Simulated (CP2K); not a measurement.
**AM1 run of C2H7NSi (SMILES C=N[SiH2]C)**

What is the vertical ionisation energy of C2H7NSi at AM1? 

The results are computed with CP2K 2026.2.

3 further runs of the same task are left out: 1 that didn't finish, 2 set aside as unsound or not needed. Runs told in other sessions of the task aren't counted.

### Step 1. Starting point

C2H7NSi: 11 atoms, total charge 0, spin state singlet. As SMILES, `C=N[SiH2]C`. Geometry: relaxed at PBE0-D4/def2-TZVP. This is one conformer, not always the lowest.

Bond lengths: C1–N2 1.256 Å, N2–Si3 1.747 Å, Si3–C4 1.861 Å, C1–H5 1.097 Å, C1–H6 1.103 Å, Si3–H7 1.497 Å, Si3–H8 1.486 Å, C4–H9 1.092 Å, C4–H10 1.093 Å, C4–H11 1.092 Å. Some angles: C1–N2–Si3 124.0°, N2–Si3–C4 108.8°, N2–C1–H5 120.4°, N2–C1–H6 124.3°, N2–Si3–H7 110.9°, N2–Si3–H8 106.9°, C4–Si3–H7 110.6°, C4–Si3–H8 110.8°, Si3–C4–H9 110.4°, Si3–C4–H10 110.6°.

### Step 2. The energy at AM1

File molecule.pdb:

```
HETATM    1 C    MOL A   1      -0.763   2.027   0.390  1.00  0.00           C
HETATM    2 N    MOL A   1      -0.750   1.002  -0.336  1.00  0.00           N
HETATM    3 Si   MOL A   1      -0.379  -0.603   0.247  1.00  0.00          SI
HETATM    4 C    MOL A   1       1.069  -1.271  -0.713  1.00  0.00           C
HETATM    5 H    MOL A   1      -0.998   3.009  -0.040  1.00  0.00           H
HETATM    6 H    MOL A   1      -0.550   2.024   1.472  1.00  0.00           H
HETATM    7 H    MOL A   1      -0.075  -0.582   1.713  1.00  0.00           H
HETATM    8 H    MOL A   1      -1.590  -1.435   0.023  1.00  0.00           H
HETATM    9 H    MOL A   1       0.850  -1.270  -1.783  1.00  0.00           H
HETATM   10 H    MOL A   1       1.293  -2.296  -0.408  1.00  0.00           H
HETATM   11 H    MOL A   1       1.960  -0.662  -0.546  1.00  0.00           H
END
```

File run.inp:

```
&GLOBAL
 PROJECT run
 RUN_TYPE ENERGY
 PRINT_LEVEL MEDIUM
&END GLOBAL
&FORCE_EVAL
 METHOD QUICKSTEP
 &DFT
  CHARGE 0
  MULTIPLICITY 1
  ! Quickstep
  &QS
   METHOD AM1
   EPS_DEFAULT 1.0E-10
   &SE
    &COULOMB
     CUTOFF [angstrom] 50
     RC_RANGE [angstrom] 0
    &END COULOMB
    &EXCHANGE
     CUTOFF [angstrom] 50
     RC_RANGE [angstrom] 0
    &END EXCHANGE
   &END SE
  &END QS
  &POISSON
   PERIODIC NONE
   POISSON_SOLVER ANALYTIC
  &END POISSON
  &SCF
   SCF_GUESS ATOMIC
   EPS_SCF 1.0E-06
   MAX_SCF 150
   ADDED_MOS 4
   &DIAGONALIZATION
    ALGORITHM STANDARD
   &END DIAGONALIZATION
   &MIXING
    METHOD DIRECT_P_MIXING
    ALPHA 0.4
   &END MIXING
  &END SCF
  ! extra output
  &PRINT
   &MOMENTS
    PERIODIC F
    REFERENCE COM
    MAX_MOMENT 1
   &END MOMENTS
   &MO ON
    ENERGIES T
    OCCUPATION_NUMBERS T
    NDIGITS 6
    &EACH
     QS_SCF 0
    &END EACH
    ADD_LAST NUMERIC
   &END MO
   &HIRSHFELD OFF
   &END HIRSHFELD
  &END PRINT
 &END DFT
 ! structure
 &SUBSYS
  ! vacuum box
  &CELL
   ABC [angstrom] 15.6 17.3 15.5
   PERIODIC NONE
  &END CELL
  &TOPOLOGY
   COORD_FILE_NAME molecule.pdb
   COORD_FILE_FORMAT PDB
   CONN_FILE_FORMAT OFF
   &CENTER_COORDINATES
   &END CENTER_COORDINATES
  &END TOPOLOGY
 &END SUBSYS
&END FORCE_EVAL
```

The run is started by

```sh
$ OMP_NUM_THREADS=1 cp2k.psmp -i run.inp -o run.out
```

The log of the run:

```text
CP2K| version string:                                       CP2K version 2026.2
 CP2K| Input file name                                                   run.inp

 GLOBAL| Basis set file name                                           BASIS_SET
 GLOBAL| Potential file name                                           POTENTIAL
 GLOBAL| Coordinate file name                                       molecule.pdb
 GLOBAL| Method name                                                        CP2K
 GLOBAL| Project name                                                        run
 GLOBAL| Run type                                                         ENERGY
 GLOBAL| FFT library                                                       FFTW3
 GLOBAL| Diagonalization library                                       ScaLAPACK
 GLOBAL| Global print level                                               MEDIUM
 GLOBAL| Total number of message passing processes                             1
 GLOBAL| Number of threads for this process                                    1
 GLOBAL| CPU model name                                            AMD EPYC 7B13

 CELL| Volume [angstrom^3]:                                          4183.140000
 CELL| Vector a [angstrom]:      15.600     0.000     0.000   |a| =    15.600000
 CELL| Vector b [angstrom]:       0.000    17.300     0.000   |b| =    17.300000
 CELL| Vector c [angstrom]:       0.000     0.000    15.500   |c| =    15.500000
 CELL| Angle (b,c), alpha [degree]:                                    90.000000
 CELL| Angle (a,c), beta  [degree]:                                    90.000000
 CELL| Angle (a,b), gamma [degree]:                                    90.000000
 CELL| Numerically orthorhombic:                                             YES
 CELL| Periodicity                                                          NONE

                                   2008 - 2015

 SEMIEMPIRICAL|                             Coulomb Integral cutoff/taper values
 SEMIEMPIRICAL| Cutoff [a.u.]                                             94.486
 SEMIEMPIRICAL| Taper  [a.u.]                                             94.486
 SEMIEMPIRICAL| Range  [a.u.]                                              0.000

 SEMIEMPIRICAL|                            Exchange Integral cutoff/taper values
 SEMIEMPIRICAL| Cutoff [a.u.]                                             94.486
 SEMIEMPIRICAL| Taper  [a.u.]                                             94.486
 SEMIEMPIRICAL| Range  [a.u.]                                              0.000

 ATOMIC KIND INFORMATION

  1. Atomic kind: C                                     Number of atoms:       2

     Orbital Basis Set                                             Carbon_STO-6G

       Number of orbital shell sets:                                           2
       Number of orbital shells:                                               2
       Number of primitive Cartesian functions:                               12
       Number of Cartesian basis functions:                                    4
       Number of spherical basis functions:                                    4
       Norm type:                                                              2

     AE Potential information for                                         Carbon
       Gaussian exponent of the core charge distribution:               3.373250
       Electronic configuration (s p d ...):                       2   2   0   0

  2. Atomic kind: N                                     Number of atoms:       1

     Orbital Basis Set                                           Nitrogen_STO-6G

       Number of orbital shell sets:                                           2
       Number of orbital shells:                                               2
       Number of primitive Cartesian functions:                               12
       Number of Cartesian basis functions:                                    4
       Number of spherical basis functions:                                    4
       Norm type:                                                              2

     AE Potential information for                                       Nitrogen
       Gaussian exponent of the core charge distribution:               3.555556
       Electronic configuration (s p d ...):                       2   3   0   0

  3. Atomic kind: SI                                    Number of atoms:       1

     Orbital Basis Set                                            Silicon_STO-6G

       Number of orbital shell sets:                                           2
       Number of orbital shells:                                               2
       Number of primitive Cartesian functions:                               12
       Number of Cartesian basis functions:                                    4
       Number of spherical basis functions:                                    4
       Norm type:                                                              2

     AE Potential information for                                        Silicon
       Gaussian exponent of the core charge distribution:               1.623245
       Electronic configuration (s p d ...):                       2   2   0   0

  4. Atomic kind: H                                     Number of atoms:       7

     Orbital Basis Set                                           Hydrogen_STO-6G

       Number of orbital shell sets:                                           1
       Number of orbital shells:                                               1
       Number of primitive Cartesian functions:                                6
       Number of Cartesian basis functions:                                    1
       Number of spherical basis functions:                                    1
       Norm type:                                                              2

     AE Potential information for                                       Hydrogen
       Gaussian exponent of the core charge distribution:              12.500000
       Electronic configuration (s p d ...):                       1   0   0   0

 MOLECULE KIND INFORMATION

 All atoms are their own molecule, skipping detailed information

 TOTAL NUMBERS AND MAXIMUM NUMBERS

  Total number of            - Atomic kinds:                                   4
                             - Atoms:                                         11
                             - Shell sets:                                    15
                             - Shells:                                        15
                             - Primitive Cartesian functions:                 90
                             - Cartesian basis functions:                     23
                             - Spherical basis functions:                     23

  Maximum angular momentum of the orbital basis functions:                     1

 MODULE QUICKSTEP: ATOMIC COORDINATES IN ANGSTROM

   Atom Kind Element         X             Y             Z       Z(eff)     Mass
      1    1 C     6      6.852000     10.320500      8.175000   4.0000  12.0107
      2    2 N     7      6.865000      9.295500      7.449000   5.0000  14.0067
      3    3 SI   14      7.236000      7.690500      8.032000   4.0000  28.0855
      4    1 C     6      8.684000      7.022500      7.072000   4.0000  12.0107
      5    4 H     1      6.617000     11.302500      7.745000   1.0000   1.0079
      6    4 H     1      7.065000     10.317500      9.257000   1.0000   1.0079
      7    4 H     1      7.540000      7.711500      9.498000   1.0000   1.0079
      8    4 H     1      6.025000      6.858500      7.808000   1.0000   1.0079
      9    4 H     1      8.465000      7.023500      6.002000   1.0000   1.0079
     10    4 H     1      8.908000      5.997500      7.377000   1.0000   1.0079
     11    4 H     1      9.575000      7.631500      7.239000   1.0000   1.0079

 SCF PARAMETERS         Density guess:                                    ATOMIC
                        --------------------------------------------------------
                        max_scf:                                             150
                        max_scf_history:                                       0
                        max_diis:                                              4
                        --------------------------------------------------------
                        eps_scf:                                        1.00E-06
                        eps_scf_history:                                0.00E+00
                        eps_diis:                                       1.00E-01
                        eps_eigval:                                     1.00E-05
                        --------------------------------------------------------
                        level_shift [a.u.]:                             0.000000
                        added MOs                                         4    0
                        --------------------------------------------------------
                        Mixing method:                           DIRECT_P_MIXING
                        --------------------------------------------------------
                        No outer SCF

 PW_GRID| Information for grid number                                          1
 PW_GRID| Cutoff [a.u.]                                                      1.0
 PW_GRID| spherical cutoff:                                                   NO
 PW_GRID|   Bounds   1             -7       7                Points:          15
 PW_GRID|   Bounds   2             -7       7                Points:          15
 PW_GRID|   Bounds   3             -7       7                Points:          15
 PW_GRID| Volume element (a.u.^3)   8.364         Volume (a.u.^3)     28229.2283
 PW_GRID| Grid span                                                    FULLSPACE

 POISSON| Solver                                                        ANALYTIC
 POISSON| Periodicity                                                       NONE

 Extrapolation method: initial_guess

 Number of electrons:                                                         24
 Number of occupied orbitals:                                                 12
 Number of molecular orbitals:                                                16

 Number of orbital functions:                                                 23
 Number of independent orbital functions:                                     23

 SCF WAVEFUNCTION OPTIMIZATION

  Step     Update method      Time    Convergence         Total energy    Change
  ------------------------------------------------------------------------------
     1 P_Mix/Diag. 0.40E+00    0.0     0.85461879       -17.1323856382 -1.71E+01
     2 P_Mix/Diag. 0.40E+00    0.0     0.55865728       -19.2303641792 -2.10E+00
     3 P_Mix/Diag. 0.40E+00    0.0     0.35583325       -20.8063854303 -1.58E+00
     4 P_Mix/Diag. 0.40E+00    0.0     0.22268917       -21.8693849707 -1.06E+00
     5 P_Mix/Diag. 0.40E+00    0.0     0.13853010       -22.5504166744 -6.81E-01
     6 P_Mix/Diag. 0.40E+00    0.0     0.08605054       -22.9749908471 -4.25E-01
     7 DIIS/Diag.  0.45E-02    0.0     0.06296075       -23.2356622858 -2.61E-01
     8 DIIS/Diag.  0.14E-02    0.0     0.00396641       -23.6358630529 -4.00E-01
     9 DIIS/Diag.  0.90E-03    0.0     0.01477978       -23.6358594738  3.58E-06
    10 DIIS/Diag.  0.24E-02    0.0     0.01153460       -23.6357852846  7.42E-05
    11 DIIS/Diag.  0.30E-03    0.0     0.00102193       -23.6358676220 -8.23E-05
    12 DIIS/Diag.  0.26E-04    0.0     0.00007895       -23.6358681567 -5.35E-07
    13 DIIS/Diag.  0.12E-04    0.0     0.00005050       -23.6358681658 -9.11E-09
    14 DIIS/Diag.  0.42E-05    0.0     0.00002103       -23.6358681678 -1.96E-09
    15 DIIS/Diag.  0.12E-05    0.0     0.00000556       -23.6358681680 -2.64E-10
    16 DIIS/Diag.  0.57E-06    0.0     0.00000380       -23.6358681681 -2.90E-11
    17 DIIS/Diag.  0.12E-06    0.0     0.00000041       -23.6358681681 -4.87E-12

  *** SCF run converged in    17 steps ***

  Core-core repulsion energy [eV]:                           1406.97706812230990
  Core Hamiltonian energy [eV]:                              -986.40655069347736
  Two-electron integral energy [eV]:                        -2127.47039786557980
  Electronic energy [eV]:                                   -2050.14174962626748

  Total energy [eV]:                                         -643.16468150395724

  Atomic reference energy [eV]:                               643.05291731010720
  Heat of formation [kcal/mol]:                                -2.57734374237426

 MO| EIGENVALUES AND OCCUPATION NUMBERS
 MO|
 MO|  Index      Eigenvalue [a.u.]        Eigenvalue [eV]             Occupation
 MO|      1              -1.323495             -36.014133               2.000000
 MO|      2              -1.065083             -28.982390               2.000000
 MO|      3              -0.848053             -23.076699               2.000000
 MO|      4              -0.630166             -17.147677               2.000000
 MO|      5              -0.564747             -15.367551               2.000000
 MO|      6              -0.539170             -14.671573               2.000000
 MO|      7              -0.516472             -14.053914               2.000000
 MO|      8              -0.485950             -13.223383               2.000000
 MO|      9              -0.481985             -13.115476               2.000000
 MO|     10              -0.425885             -11.588915               2.000000
 MO|     11              -0.410001             -11.156692               2.000000
 MO|     12              -0.355173              -9.664747               2.000000
 MO|     13               0.030246               0.823035               0.000000
 MO|     14               0.050913               1.385425               0.000000
 MO|     15               0.060676               1.651074               0.000000
 MO|     16               0.077399               2.106144               0.000000
 MO| Sum:                                                              24.000000
 MO| E(Fermi):           -0.355173 a.u.         -9.664747 eV
 MO| Band gap:            0.385419 a.u.         10.487782 eV

 POPULATION ANALYSIS

  # Atom   Element   Kind        Atomic population                    Net charge
       1      C         1                 4.025640                     -0.025640
       4      C         1                 4.524373                     -0.524373
       2      N         2                 5.490804                     -0.490804
       3      SI        3                 2.986404                      1.013596
       5      H         4                 0.878061                      0.121939
       6      H         4                 0.940783                      0.059217
       7      H         4                 1.236466                     -0.236466
       8      H         4                 1.193706                     -0.193706
       9      H         4                 0.901387                      0.098613
      10      H         4                 0.912123                      0.087877
      11      H         4                 0.910252                      0.089748
 # Total charge                          24.000000                      0.000000

 SE_DIPOLE| Dipole type                                             non-periodic
 SE_DIPOLE| Moment [a.u.]          -0.18671018      -0.11073053      -0.48348976
 SE_DIPOLE| Moment [Debye]         -0.47456988      -0.28144892      -1.22890828
 SE_DIPOLE| Derivative [a.u.]       0.00000000       0.00000000       0.00000000

 ENERGY| Total FORCE_EVAL ( QS ) energy [hartree]            -23.635868168056930

 MEMORY| Estimated peak process memory [MiB]                                 187

 -------------------------------------------------------------------------------
 ----                             MULTIGRID INFO                            ----
 -------------------------------------------------------------------------------
 total grid count     :          1806              cutoff [a.u.]            1.00

 -------------------------------------------------------------------------------
 -                                                                             -
 -                                T I M I N G                                  -
 -                                                                             -
 -------------------------------------------------------------------------------
 SUBROUTINE                       CALLS  ASD         SELF TIME        TOTAL TIME
                                MAXIMUM       AVERAGE  MAXIMUM  AVERAGE  MAXIMUM
 CP2K                                 1  1.0    0.005    0.005    0.064    0.064
 qs_energies                          1  2.0    0.000    0.000    0.050    0.050
 scf_env_do_scf                       1  3.0    0.000    0.000    0.048    0.048
 scf_env_do_scf_inner_loop           17  4.0    0.001    0.001    0.048    0.048
 qs_scf_new_mos                      17  5.0    0.000    0.000    0.034    0.034
 calculate_dm_sparse                 17  6.0    0.000    0.000    0.019    0.019
 cp_dbcsr_plus_fm_fm_t               17  7.0    0.000    0.000    0.019    0.019
 dbcsr_multiply_generic              17  8.0    0.001    0.001    0.015    0.015
 qs_ks_update_qs_env                 17  5.0    0.000    0.000    0.011    0.011
 rebuild_ks_matrix                   17  6.0    0.000    0.000    0.010    0.010
 build_se_fock_matrix                17  7.0    0.000    0.000    0.010    0.010
 make_m2s                            34  9.0    0.000    0.000    0.008    0.008
 build_fock_matrix_coulomb           17  8.0    0.003    0.003    0.008    0.008
 dbcsr_complete_redistribute         51  8.3    0.003    0.003    0.006    0.006
 eigensolver_simple                  17  6.0    0.001    0.001    0.006    0.006
 -------------------------------------------------------------------------------

 -------------------------------------------------------------------------------
```

Run time: 1 s. Hardware: 1 thread of AMD EPYC 7B13 (Zen 3), shared host; peak memory 0.26 GiB.

(Continued in part 2 of 2.)
